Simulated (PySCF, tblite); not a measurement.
# CH5GeN2OSi radical: geometry, infrared bands and EPR parameters

Wanted: the infrared bands and EPR parameters of CH5GeN2OSi radical (`N#[C][GeH2][O][SiH2][NH]`), by calculation.

Programs: tblite 0.8.0 and PySCF 2.14.0, with density-fitted response routines of our own. Each step states its level of theory. These are calculated values for one molecule in the gas phase, unless marked as measured. Atoms count from 0, in the outputs and in this text.

### Step 1. The molecule as given

11 atoms, charge 0, multiplicity 2; geometry from: force field or distance geometry start.

Bonds of the start (Å): N0–C1 1.17, C1–Ge2 1.88, Ge2–O3 1.80, O3–Si4 1.72, Si4–N5 1.79, Ge2–H6 1.54, Ge2–H7 1.55, Si4–H8 1.48, Si4–H9 1.47, N5–H10 1.05.

### Step 2. Geometry optimisation with GFN2-xTB

What the job is given:

```
{"job": {"kind": "relax", "xc": "GFN2-xTB", "basis": "xTB"}, "charge": 0, "multiplicity": 2}
N      3.766600     0.755000     1.409700
C      2.817600     0.362000     0.850200
Ge     1.300400    -0.301100    -0.037800
O     -0.132600     0.693900     0.415700
Si    -1.456300     0.012300    -0.435500
N     -2.948800     0.922000    -0.048500
H      1.067700    -1.775800     0.356200
H      1.533800    -0.195000    -1.566600
H     -1.204000     0.106100    -1.889500
H     -1.645000    -1.397600    -0.061400
H     -3.094100     0.821000     0.981600
```

Run with:

```
OMP_NUM_THREADS=1 python probes_run.py task.json out
```

One launch serves the whole session: the jobs run in the order shown.

Log:

```text
step      E/eV     max force
  0    -494.41657    3.691
  1    -494.31229   11.398
  2    -494.75579    1.119
  3    -494.79478    0.812
  4    -494.84705    0.552
  5    -494.86636    0.463
  6    -494.89585    0.382
  7    -494.90604    0.377
  8    -494.92879    0.301
  9    -494.94017    0.396
 10    -494.95422    0.425
 11    -494.96960    0.360
 12    -494.99004    0.427
 13    -495.01436    0.421
 14    -495.04158    0.448
 15    -495.06558    0.409
 16    -495.08449    0.447
 17    -495.08176    1.077
 18    -495.09847    0.307
 19    -495.10177    0.187
 20    -495.10512    0.170
 21    -495.11355    0.276
 22    -495.12027    0.334
 23    -495.12954    0.283
 24    -495.13449    0.144
 25    -495.13740    0.143
 26    -495.14076    0.170
 27    -495.14785    0.288
 28    -495.15851    0.396
 29    -495.17050    0.375
 30    -495.18054    0.288
 31    -495.18576    0.218
 32    -495.18814    0.207
 33    -495.19182    0.290
 34    -495.19751    0.262
 35    -495.20897    0.305
 36    -495.21165    0.401
 37    -495.21379    0.105
 38    -495.21571    0.154
 39    -495.21898    0.245
 40    -495.22125    0.237
 41    -495.22341    0.239
 42    -495.22524    0.120
 43    -495.22724    0.123
 44    -495.22988    0.121
 45    -495.23191    0.105
 46    -495.23357    0.212
 47    -495.23534    0.127
 48    -495.23814    0.474
 49    -495.24168    0.255
 50    -495.24824    0.164
 51    -495.24955    0.137
 52    -495.25163    0.154
 53    -495.25366    0.156
 54    -495.25567    0.249
 55    -495.25774    0.265
 56    -495.25928    0.351
 57    -495.26337    0.153
 58    -495.26812    0.416
 59    -495.27022    0.231
 60    -495.27220    0.151
 61    -495.27303    0.200
 62    -495.27460    0.174
 63    -495.27694    0.224
 64    -495.27902    0.195
 65    -495.28123    0.329
 66    -495.28254    0.235
 67    -495.28433    0.151
 68    -495.28685    0.228
 69    -495.28841    0.137
 70    -495.28967    0.171
 71    -495.29060    0.100
 72    -495.29203    0.159
 73    -495.29405    0.194
 74    -495.29595    0.100
 75    -495.29690    0.149
 76    -495.29777    0.089
 77    -495.29850    0.072
 78    -495.29890    0.063
 79    -495.29917    0.041
 80    -495.29933    0.041
 81    -495.29945    0.033
 82    -495.29957    0.029
 83    -495.29970    0.026
 84    -495.29980    0.017
 85    -495.29985    0.016
 86    -495.29989    0.017
 87    -495.29994    0.017
 88    -495.30000    0.023
 89    -495.30005    0.023
 90    -495.30008    0.023
 91    -495.30010    0.020
 92    -495.30012    0.018
 93    -495.30015    0.017
 94    -495.30019    0.021
 95    -495.30024    0.022
 96    -495.30028    0.014
 97    -495.30030    0.015
 98    -495.30031    0.020
 99    -495.30033    0.023
100    -495.30034    0.026
101    -495.30036    0.025
102    -495.30039    0.021
103    -495.30042    0.013
104    -495.30044    0.008
```

The steps of the relaxation: (not every step is listed) (the energy doesn't fall at every step)

```
step  energy from step 0 (eV)  largest force (eV/Å)
   0                   0.0000                3.6913
   1                   0.1043               11.3978
   2                  -0.3392                1.1187
   3                  -0.3782                0.8117
   4                  -0.4305                0.5518
   5                  -0.4498                0.4633
   6                  -0.4793                0.3819
   7                  -0.4895                0.3770
   8                  -0.5122                0.3011
  17                  -0.6652                1.0772
  26                  -0.7242                0.1700
  35                  -0.7924                0.3053
  44                  -0.8133                0.1214
  53                  -0.8371                0.1560
  62                  -0.8580                0.1745
  71                  -0.8740                0.0996
  80                  -0.8828                0.0409
  89                  -0.8835                0.0234
  98                  -0.8837                0.0203
  99                  -0.8838                0.0233
 100                  -0.8838                0.0258
 101                  -0.8838                0.0252
 102                  -0.8838                0.0212
 103                  -0.8838                0.0133
 104                  -0.8839                0.0082
```

Close pairs (by a distance rule), those that changed most:

```
   bond  before (Å)  after (Å)  change (Å)
Ge2–Si4       2.803      3.258      +0.455
 Si4–N5       1.790      1.669      -0.121
 Ge2–O3       1.803      1.711      -0.092
 O3–Si4       1.715      1.650      -0.065
 C1–Ge2       1.879      1.928      +0.049
 Ge2–H7       1.550      1.504      -0.046
 Ge2–H6       1.544      1.502      -0.042
 N5–H10       1.045      1.009      -0.037
```

The next job starts from the end point, and lists it.

### Step 3. Vibrational analysis with GFN2-xTB

What the job is given:

```
{"job": {"kind": "ir", "xc": "GFN2-xTB", "basis": "xTB"}, "charge": 0, "multiplicity": 2}
N      1.959481     1.582639     1.740584
C      1.825615     0.730072     0.988513
Ge     1.540447    -0.698802    -0.274126
O     -0.132223    -0.735764    -0.630273
Si    -1.653583    -0.107458    -0.518683
N     -1.992384     1.025300     0.658993
H      1.881405    -2.010317     0.374613
H      2.272651    -0.389874    -1.550750
H     -1.890275     0.500635    -1.835677
H     -2.464548    -1.311123    -0.300999
H     -1.341161     1.417362     1.321841
```

Log:

```text
mode    cm-1     km/mol
  1     -15.1      2.63
  2      33.4      1.85
  3      43.4      1.47
  4     112.9     13.17
  5     226.3      9.29
  6     233.7      5.04
  7     314.1     97.84
  8     337.6      9.32
  9     381.3     62.11
 10     401.8     12.41
 11     461.5     32.25
 12     495.2    124.12
 13     577.9     11.30
 14     607.1      0.11
 15     635.9     22.24
 16     669.7    455.08
 17     696.1     60.44
 18     714.4    245.54
 19     766.4    155.92
 20     891.6    211.73
 21    1011.9    104.06
 22    1934.4    189.35
 23    1984.8    449.46
 24    2113.0    100.64
 25    2166.7     34.88
 26    2338.3     20.51
 27    3443.7      0.61
```

Which atoms move in the most intense modes:

```
cm⁻¹  km/mol                                atoms
 495   124.1            H7 35 %, H6 35 %, C1 18 %
 670   455.1   H6 30 %, H7 29 %, H9 11 %, H8 11 %
 714   245.5  H10 22 %, H9 22 %, H8 20 %, H6 12 %
 766   155.9                     H6 47 %, H7 46 %
 892   211.7                              O3 73 %
1012   104.1                    N5 58 %, Si4 35 %
1934   189.3                     H7 60 %, H6 39 %
1985   449.5                     H6 60 %, H7 39 %
```

### Step 4. g tensor and hyperfine couplings: B3LYP/def2-TZVP-core+pcH-1

The job, as its differences from that of step 3:

```diff
@@ -1,2 +1,2 @@
-{"job": {"kind": "ir", "xc": "GFN2-xTB", "basis": "xTB"}, "charge": 0, "multiplicity": 2}
+{"job": {"kind": "epr", "basis": "pcH-1"}, "charge": 0, "multiplicity": 2}
 N      1.959481     1.582639     1.740584
```

Method: UKS B3LYP, def2-TZVP-core on Ge, pcH-1 on C H N O Si, non-relativistic, mean-field spin-orbit, GIAO.

Log:

```text
UKS, coarse grid
  cycle   1  E = -2592.17157800  |g| = 1.50e+00
  cycle   2  E = -2591.54257002  |g| = 1.67e+00
  cycle   3  E = -2592.23311989  |g| = 6.96e-01
  cycle   4  E = -2592.38016600  |g| = 3.14e-01
  cycle   5  E = -2592.41031813  |g| = 1.12e-01
  cycle   6  E = -2592.41490063  |g| = 3.67e-02
  cycle   7  E = -2592.41532516  |g| = 6.17e-03
  cycle   8  E = -2592.41534350  |g| = 2.52e-03
  cycle   9  E = -2592.41534338  |g| = 5.95e-04
UKS, final grid
  cycle   1  E = -2592.41541373  |g| = 3.75e-04
  cycle   2  E = -2592.41541372  |g| = 5.13e-04
  cycle   3  E = -2592.41541382  |g| = 1.67e-04
  cycle   4  E = -2592.41541383  |g| = 8.74e-05
  cycle   5  E = -2592.41541384  |g| = 6.63e-05
  cycle   6  E = -2592.41541385  |g| = 2.19e-05
E = -2592.41541385 Eh   <S^2> = 0.7538 (exact 0.7500)
g shifts (ppm)      1          2          3
  rmc          -185       -185       -185
  gc            -17         47         35
  oz_so          96       1683       8543
  total        -106       1546       8394
hyperfine (MHz)  atom isotope    a_iso     a_fc   dipolar eigenvalues
    0   14N      -0.03      -0.03     -0.08     -0.04      0.12
    1   13C       0.05       0.05     -0.32     -0.30      0.62
    2  73Ge       0.15       0.15     -0.08      0.01      0.07
    3   17O       5.22       5.22     -0.72      0.06      0.66
    4  29Si      64.05      64.16     -3.79     -0.31      4.10
    5   14N      28.81      28.61    -41.31    -40.37     81.68
    6    1H       0.04       0.04     -0.62     -0.60      1.22
    7    1H      -0.05      -0.05     -0.60     -0.58      1.18
    8    1H     122.70     122.69     -4.58     -1.44      6.01
    9    1H     117.17     117.16     -4.44     -1.61      6.05
   10    1H     -57.06     -57.27    -51.16     -8.68     59.84
```

Wall time 2.6 min (1 thread of Arm Neoverse V1, shared host); peak memory 1.2 GiB.

Principal g values 2.00221, 2.00387, 2.01071; g(iso) = 2.00560, against 2.00232 for a free electron.

Mean a(iso) over the nuclei that a row names, and the largest dipolar term of the row (other rows stand at the frozen geometry):

```
nuclei  isotope  a(iso) (MHz)  a(iso) (G, at g = 2.0023)  largest dipolar term (MHz)
H8, H9       1H         119.9                       42.8                         6.1
   Si4     29Si          64.0                       22.9                         4.1
   H10       1H         -57.1                      -20.4                        59.8
    N5      14N          28.8                       10.3                        81.7
    O3      17O           5.2                        1.9                        -0.7
   Ge2     73Ge           0.2                        0.1                        -0.1
    C1      13C           0.1                        0.0                         0.6
    N0      14N           0.0                        0.0                         0.1
H6, H7       1H           0.0                        0.0                         1.2
```

Mulliken spin populations:

```
atom  value (e)
  N0       0.00
  C1       0.00
 Ge2       0.00
  O3       0.00
 Si4      -0.06
  N5       0.96
  H6       0.00
  H7       0.00
  H8       0.07
  H9       0.07
 H10      -0.03
```

In first order the couplings over 0.8 MHz of 1H, 14N give 18 distinct lines over 126.5 G, if the averaged nuclei exchange fast.

The fields below are evaluated on a grid from the run's orbitals.

ELF in a plane through or near 7 of the atoms.

Values, 10 rows by 14 columns:
```
0.00 0.00 0.00 0.00 0.00 0.00 0.00 0.00 0.00 0.00 0.00 0.00 0.00 0.00
0.00 0.00 0.03 0.45 0.65 0.35 0.02 0.00 0.00 0.00 0.00 0.00 0.00 0.00
0.00 0.01 0.39 0.90 0.93 0.82 0.25 0.00 0.83 0.57 0.20 0.23 0.00 0.00
0.00 0.03 0.30 0.71 0.83 0.79 0.32 0.03 0.92 0.88 0.90 0.90 0.39 0.00
0.00 0.01 0.26 0.68 0.46 0.84 0.15 0.02 0.46 0.90 0.83 0.51 0.09 0.00
0.00 0.00 0.01 0.16 0.20 0.43 0.43 0.78 0.39 0.62 0.05 0.14 0.02 0.00
0.00 0.00 0.04 0.30 0.18 0.31 0.57 0.72 0.72 0.14 0.46 0.22 0.03 0.00
0.00 0.00 0.01 0.08 0.21 0.09 0.09 0.46 0.18 0.02 0.05 0.02 0.00 0.00
0.00 0.00 0.00 0.00 0.00 0.00 0.00 0.00 0.00 0.00 0.00 0.00 0.00 0.00
0.00 0.00 0.00 0.00 0.00 0.00 0.00 0.00 0.00 0.00 0.00 0.00 0.00 0.00
```
The map spans 10.0 Å across and 9.7 Å up, centred on the molecule. Atoms in the plane (x, y in Å): N0 (-2.1, 2.3), C1 (-1.9, 1.1), Ge2 (-1.5, -0.8), O3 (0.2, -1.0), Si4 (1.7, -0.4), N5 (1.9, 1.3), H10 (1.2, 2.0).

log10 of the density (e/Å³) in the same plane.

Ten even steps from ' ' (-4.0) to '@' (2.4):
```
                                                        
          ............                                  
      ..::::----------::..                              
      ::::--====++====--::......::::::::::....          
    ..----==++******++==--::::----======------::..      
    ..----++**##@@**++====----==++++++++====----::      
  ..::----++++**##****++==----==++********++==----..    
  ..::----==++**##****++==----==++****%%**++++----..    
    ..::--==++********++==----==++********++==----..    
    ..::--====++****++++======++++++****++====--::..    
    ..::::--==++**####++++******++##@@##++====--::....  
    ..::::====++##@@@@****######****##**++++==--::....  
    ..::::====++**##**++****##****++++++++====--::....  
    ..::::--====++++++++++++++++++========----::::..    
      ..::::----====------======--------::::::....      
      ....::::::----::::::::::::::::::::::......        
          ................                              
                                                        
                                                        
                                                        
```
The map spans 10.0 Å across and 9.7 Å up, centred on the molecule. Atoms in the plane (x, y in Å): N0 (-2.1, 2.3), C1 (-1.9, 1.1), Ge2 (-1.5, -0.8), O3 (0.2, -1.0), Si4 (1.7, -0.4), N5 (1.9, 1.3), H10 (1.2, 2.0).

On the surface of density 0.002 e/bohr³ the electrostatic potential runs from -1.50 V near N0 to 1.95 V near Ge2.

The spin density lies nearest to N5 77 %; H10 8 %.

### Step 5. Results

| quantity | value |
| --- | --- |
| strongest single infrared mode (GFN2-xTB) | 670 cm⁻¹, 455 km/mol |
| zero-point energy (GFN2-xTB) | 33.7 kcal/mol |
| g(iso) (B3LYP) | 2.00560 |
| ⟨S²⟩ | 0.754 (exact 0.75) |
| largest a(iso) (averaged by class) | 1H on H8, H9, 119.9 MHz |
| surface potential, least and greatest | -1.50 V and 1.95 V |

The optimisation took 104 steps and gained 0.884 eV; among the close pairs (by a distance rule), Ge2–Si4 changed most, from 2.803 to 3.258 Å. The lowest mode is slightly imaginary (15i cm⁻¹), a soft motion within the noise of the Hessian, so the minimum is not strictly shown. The strongest single mode, at 670 cm⁻¹, is carried by H6, H7, H9, H8. GFN2-xTB is a fitted tight-binding method: band positions and strengths are rough. Its intensities can rank the bands wrongly. Most of the unpaired spin sits on N5 (0.96 e). The isotropic g lies 3.3 ppt above the free-electron value. The hyperfine terms hold no scalar relativity, which the heavier nuclei need.
